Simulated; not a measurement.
# AlFe: one cell under several functionals, part 2 of 2

Aim: hold the geometry of AlFe and change the functional (LDA, PBEsol, PBE), with LAPW and PAW, to see how pressure and electronic structure move. Some runs scale the volume too.

Several functionals; a Materials Project cell. Earlier steps stand in the parts before.

## 6. PBEsol, LAPW

Input file input.yaml:

```yaml
crystal:
  lattice:
    - [2.845506, 0.0, 0.0]
    - [0.0, 2.845506, 0.0]
    - [0.0, 0.0, 2.845506]
  atoms:
    - { symbol: Al, position: [0.0, 0.0, 0.0] }
    - { symbol: Fe, position: [0.5, 0.5, 0.5], spin: 3.0 }
magnetization:
  spin_polarized: true
kpoints:
  mp_grid: { grid: [14, 14, 14] }
  band_path:
    path:
      - [0.0, 0.0, 0.0]
      - [0.0, 0.5, 0.0]
      - [0.5, 0.5, 0.0]
      - [0.0, 0.0, 0.0]
      - [0.5, 0.5, 0.5]
      - [0.0, 0.5, 0.0]
      - [0.5, 0.5, 0.5]
      - [0.5, 0.5, 0.0]
    npoints: 5
scf:
  occupations: { method: fermi_dirac, width: 0.08 }
hamiltonian:
  xc: pbesol
  pseudopotentials: { kind: all_electron, lapw: { basis_error: 0.0005 } }
output:
  forces: true
  stress: true
  eigenvalues: true
```

Command:

```bash
$ dft run input.yaml --threads 1 --pin off --max-ram 3072MiB --backend cpu --events-out ev --progress --plain --runs-dir out
```

Output, shortened:

```text
LAPW: plane waves up to 8.634 Å⁻¹, error target 5.0e-4 eV per atom; small_component_spin mean_spin; Al in spheres of 1.138 Å, 11 of its electrons in bands, Dirac shells []; Fe in spheres of 1.326 Å, 16 of its electrons in bands, Dirac shells []
[...]
Pseudopotentials: kind: all_electron
Pseudopotential: Al, LAPW, valence charge 11, Koelling and Harmon's equation, gaussian nucleus
Pseudopotential: Fe, LAPW, valence charge 16, Koelling and Harmon's equation, gaussian nucleus
Functional definition: PBEsol
[...]
Crystal: 2 atoms, lattice volume = 23.040 Å³
Basis set: ecut = 284.0203969952454 eV, 251 PW (Γ), exchange–correlation at level 2
Bands: 19, of which v1, the nominal top of the filled ones, is band 14 counted from 1 (13 counted from 0)
Symmetry: 48 space group operations
Space group: Pm-3m (ITA 221), of the structure as read, at distance tolerance 2.8e-5 Å
[...]
Spin contamination: 0.0064 ħ² per cell (⟨S²⟩ above its minimum at these occupations)
Per-site moments (μB) at R_I (Å): [(-0.023775508525454292, 1.1378991104621214), (0.7030068485766403, 1.3263813354382807)]
Free energy (F): -41197.774437 eV
[...]
E sigma→0 (E₀):  -41197.751335 eV
Entropy (-TS):   -0.046203 eV (-23.101 meV/atom)
Fermi energy:    15.846745 eV
[...]
--- Forces (eV/Å), atoms counted from 1 ---
  atom   1  Al    -0.00000000     0.00000000    -0.00000000
  atom   2  Fe    -0.00000000    -0.00000000     0.00000000
[...]
--- Stress (GPa, compression-positive) ---
       -0.015480       0.000000       0.000000
        0.000000      -0.015480       0.000000
        0.000000       0.000000      -0.015480
  P = ⅓ Tr σ = -0.0155 GPa (-0.155 kbar)
--- Band table (eV; the first three rows and the last of 240) ---
  k-point 0 ↑: bands = ["-85.7055", "-70.5170", "-47.3757", "-47.3757", "-47.3757", "-36.7153", "-36.7153", "-36.7153", "5.2305", "13.2010", "13.2010", "15.5223", "15.5223", "15.5223", "22.3184", "22.3184", "22.3184", "25.3396", "25.3396"]
[...]
```

Wall time 54 s (1 thread, shared host).

Result: pressure -0.02 GPa; no gap; spin moments Al1 -0.02, Fe2 0.70 μB.

## 7. PBEsol, PAW

input.yaml, as its differences from that of step 6:

```diff
@@ -27,3 +27,3 @@
   xc: pbesol
-  pseudopotentials: { kind: all_electron, lapw: { basis_error: 0.0005 } }
+  pseudopotentials: { kind: paw }
 output:
@@ -32 +32,6 @@
   eigenvalues: true
+  efg: { contact_densities: true }
+  write_density: true
+  write_potential: true
+  elf: true
+  volumetric_format: npy
```

Command:

```bash
$ dft run input.yaml --threads 1 --pin off --max-ram 3072MiB --backend cpu --events-out ev --progress --plain --runs-dir out
```

Output, shortened:

```text
[...]
Pseudopotentials: kind: paw
Pseudopotential: Al, paw, valence charge 3, recommended cutoff 420 eV (normal)
Pseudopotential: Fe, paw, valence charge 16, recommended cutoff 420 eV (normal)
Functional definition: PBEsol
[...]
Crystal: 2 atoms, lattice volume = 23.040 Å³
Basis set: ecut = 420 eV, 461 PW (Γ), exchange–correlation on 40×40×40 points (8 copies of the dense FFT grid, shifted against one another)
Bands: 15, of which v1, the nominal top of the filled ones, is band 10 counted from 1 (9 counted from 0)
Symmetry: 48 space group operations
Space group: Pm-3m (ITA 221), of the structure as read, at distance tolerance 2.8e-5 Å
Magnetic group: BNS 221.92 (UNI 1594), of the structure as read, at distance tolerance 2.8e-5 Å
k-points: 120 of 2744
[...]
Starting moments: Σ|m| = 3 μB on 1 of 2 sites
[...]
--- Stress (GPa, compression-positive) ---
        0.068790      -0.000000       0.000000
       -0.000000       0.068790       0.000000
       -0.000000       0.000000       0.068790
  P = ⅓ Tr σ = 0.0688 GPa (0.688 kbar)
--- PAW observables at the nuclei: V_zz in 10²¹ V/m², potentials from the cell's mean, atoms counted from 1 ---
  atom   1  Al V_zz =    -0.000000   η = 0.0000   by run symmetry: forbidden
            electrostatic potential = -1237.448908 V   contact ρ = 10042.140192 e/Å³   contact ρ_s (e/Å³): all electrons -0.437080, valence -0.438174
  atom   2  Fe V_zz =    +0.000000   η = 0.0000   by run symmetry: forbidden
            electrostatic potential = -3210.183018 V   contact ρ = 100347.134320 e/Å³   contact ρ_s (e/Å³): all electrons -0.921771, valence +0.707512
--- Band table (eV; the first three rows and the last of 240) ---
  k-point 0 ↑: bands = ["-71.9217", "-38.1153", "-38.1153", "-38.1153", "3.8320", "11.7991", "11.7991", "14.1278", "14.1278", "14.1278", "20.9330", "20.9330", "20.9330", "23.9020", "23.9020"]
[...]
```

It took 11 s on 1 thread, shared host.

Read from it: pressure 0.07 GPa; no gap; spin moments Al1 -0.02, Fe2 0.68 μB.

## 8. PBE, LAPW

input.yaml, as its differences from that of step 7:

```diff
@@ -26,4 +26,4 @@
 hamiltonian:
-  xc: pbesol
-  pseudopotentials: { kind: paw }
+  xc: pbe
+  pseudopotentials: { kind: all_electron, lapw: { basis_error: 0.0005 } }
 output:
@@ -32,6 +32 @@
   eigenvalues: true
-  efg: { contact_densities: true }
-  write_density: true
-  write_potential: true
-  elf: true
-  volumetric_format: npy
```

Command:

```bash
$ dft run input.yaml --threads 1 --pin off --max-ram 3072MiB --backend cpu --events-out ev --progress --plain --runs-dir out
```

Output, shortened:

```text
LAPW: plane waves up to 8.632 Å⁻¹, error target 5.0e-4 eV per atom; small_component_spin mean_spin; Al in spheres of 1.138 Å, 11 of its electrons in bands, Dirac shells []; Fe in spheres of 1.327 Å, 16 of its electrons in bands, Dirac shells []
[...]
Pseudopotentials: kind: all_electron
Pseudopotential: Al, LAPW, valence charge 11, Koelling and Harmon's equation, gaussian nucleus
Pseudopotential: Fe, LAPW, valence charge 16, Koelling and Harmon's equation, gaussian nucleus
Functional definition: PBE
[...]
Crystal: 2 atoms, lattice volume = 23.040 Å³
Basis set: ecut = 283.88762718875006 eV, 251 PW (Γ), exchange–correlation at level 2
Bands: 19, of which v1, the nominal top of the filled ones, is band 14 counted from 1 (13 counted from 0)
Symmetry: 48 space group operations
Space group: Pm-3m (ITA 221), of the structure as read, at distance tolerance 2.8e-5 Å
[...]
Spin contamination: 0.0069 ħ² per cell (⟨S²⟩ above its minimum at these occupations)
Per-site moments (μB) at R_I (Å): [(-0.025033505389295385, 1.1376315182190815), (0.7055792275053339, 1.3266489276813205)]
Free energy (F): -41242.270392 eV
[...]
E sigma→0 (E₀):  -41242.247501 eV
Entropy (-TS):   -0.045780 eV (-22.890 meV/atom)
Fermi energy:    15.976534 eV
[...]
--- Forces (eV/Å), atoms counted from 1 ---
  atom   1  Al    -0.00000000     0.00000000     0.00000000
  atom   2  Fe     0.00000000     0.00000000     0.00000000
[...]
--- Stress (GPa, compression-positive) ---
        5.767002       0.000000       0.000000
        0.000000       5.767002      -0.000000
        0.000000      -0.000000       5.767002
  P = ⅓ Tr σ = 5.7670 GPa (57.670 kbar)
--- Band table (eV; the first three rows and the last of 240) ---
  k-point 0 ↑: bands = ["-86.0116", "-70.6861", "-47.4635", "-47.4635", "-47.4635", "-36.7507", "-36.7507", "-36.7507", "5.3546", "13.3643", "13.3643", "15.6159", "15.6159", "15.6159", "22.4582", "22.4582", "22.4582", "25.4563", "25.4563"]
[...]
```

It took 52 s on 1 thread, shared host.

This run gives: pressure 5.77 GPa; no gap; spin moments Al1 -0.03, Fe2 0.71 μB.

## 9. PBE, PAW

input.yaml, as its differences from that of step 8:

```diff
@@ -27,3 +27,3 @@
   xc: pbe
-  pseudopotentials: { kind: all_electron, lapw: { basis_error: 0.0005 } }
+  pseudopotentials: { kind: paw }
 output:
@@ -32 +32,2 @@
   eigenvalues: true
+  efg: { contact_densities: true }
```

Command:

```bash
$ dft run input.yaml --threads 1 --pin off --max-ram 3072MiB --backend cpu --events-out ev --progress --plain --runs-dir out
```

Output, shortened:

```text
[...]
Pseudopotentials: kind: paw
Pseudopotential: Al, paw, valence charge 3, recommended cutoff 420 eV (normal)
Pseudopotential: Fe, paw, valence charge 16, recommended cutoff 420 eV (normal)
Functional definition: PBE
[...]
Crystal: 2 atoms, lattice volume = 23.040 Å³
Basis set: ecut = 420 eV, 461 PW (Γ), exchange–correlation on 40×40×40 points (8 copies of the dense FFT grid, shifted against one another)
Bands: 15, of which v1, the nominal top of the filled ones, is band 10 counted from 1 (9 counted from 0)
Symmetry: 48 space group operations
Space group: Pm-3m (ITA 221), of the structure as read, at distance tolerance 2.8e-5 Å
Magnetic group: BNS 221.92 (UNI 1594), of the structure as read, at distance tolerance 2.8e-5 Å
k-points: 120 of 2744
[...]
Starting moments: Σ|m| = 3 μB on 1 of 2 sites
[...]
--- Stress (GPa, compression-positive) ---
        5.845262      -0.000000       0.000000
       -0.000000       5.845262       0.000000
       -0.000000       0.000000       5.845262
  P = ⅓ Tr σ = 5.8453 GPa (58.453 kbar)
--- PAW observables at the nuclei: V_zz in 10²¹ V/m², potentials from the cell's mean, atoms counted from 1 ---
  atom   1  Al V_zz =    +0.000000   η = 0.0000   by run symmetry: forbidden
            electrostatic potential = -1237.494887 V   contact ρ = 10083.668920 e/Å³   contact ρ_s (e/Å³): all electrons -0.451120, valence -0.449673
  atom   2  Fe V_zz =    +0.000000   η = 0.0000   by run symmetry: forbidden
            electrostatic potential = -3210.507899 V   contact ρ = 100573.669057 e/Å³   contact ρ_s (e/Å³): all electrons -0.822755, valence +0.750191
--- Band table (eV; the first three rows and the last of 240) ---
  k-point 0 ↑: bands = ["-72.0846", "-38.1463", "-38.1463", "-38.1463", "3.9598", "11.9644", "11.9644", "14.2255", "14.2255", "14.2255", "21.0759", "21.0759", "21.0759", "24.0213", "24.0213"]
[...]
```

Wall time 11 s (1 thread, shared host).

Result: pressure 5.85 GPa; no gap; spin moments Al1 -0.02, Fe2 0.69 μB.

## 10. Comparison

```
                     run  pressure (GPa)  moment Fe2 (μB)  SCF cycles, all passes
               LDA, LAPW           -6.05             0.65                      10
                LDA, PAW           -5.94             0.63                      10
LDA, LAPW, volume × 0.96            1.78             0.60                      10
 LDA, PAW, volume × 0.96            1.92             0.58                      11
            PBEsol, LAPW           -0.02             0.70                      10
             PBEsol, PAW            0.07             0.68                      10
               PBE, LAPW            5.77             0.71                      10
                PBE, PAW            5.85             0.69                      10
```

## 11. Results

What follows sums up all 2 parts.

```
                          quantity      value
              pressure, LDA (LAPW)  -6.05 GPa
           pressure, PBEsol (LAPW)  -0.02 GPa
              pressure, PBE (LAPW)   5.77 GPa
pressure, LDA, LAPW, volume × 0.96   1.78 GPa
```

In words: At the same cell the pressure rises in the order LDA (-6.0 GPa) < PBEsol (0.0 GPa) < PBE (5.8 GPa) (LAPW): the lower it is, the smaller the cell that the functional wants. A straight line through the two LDA volumes puts zero pressure near 11.16 Å³/atom. Over the pairs set side by side here (LDA, LDA, PBEsol, PBE), PAW stays within 0.14 GPa of LAPW. The magnetic state is the one reached from the start moments in this cell; it needn't be the ground state. With one magnetic atom in the cell only ferromagnetic order fits; the real order can differ.
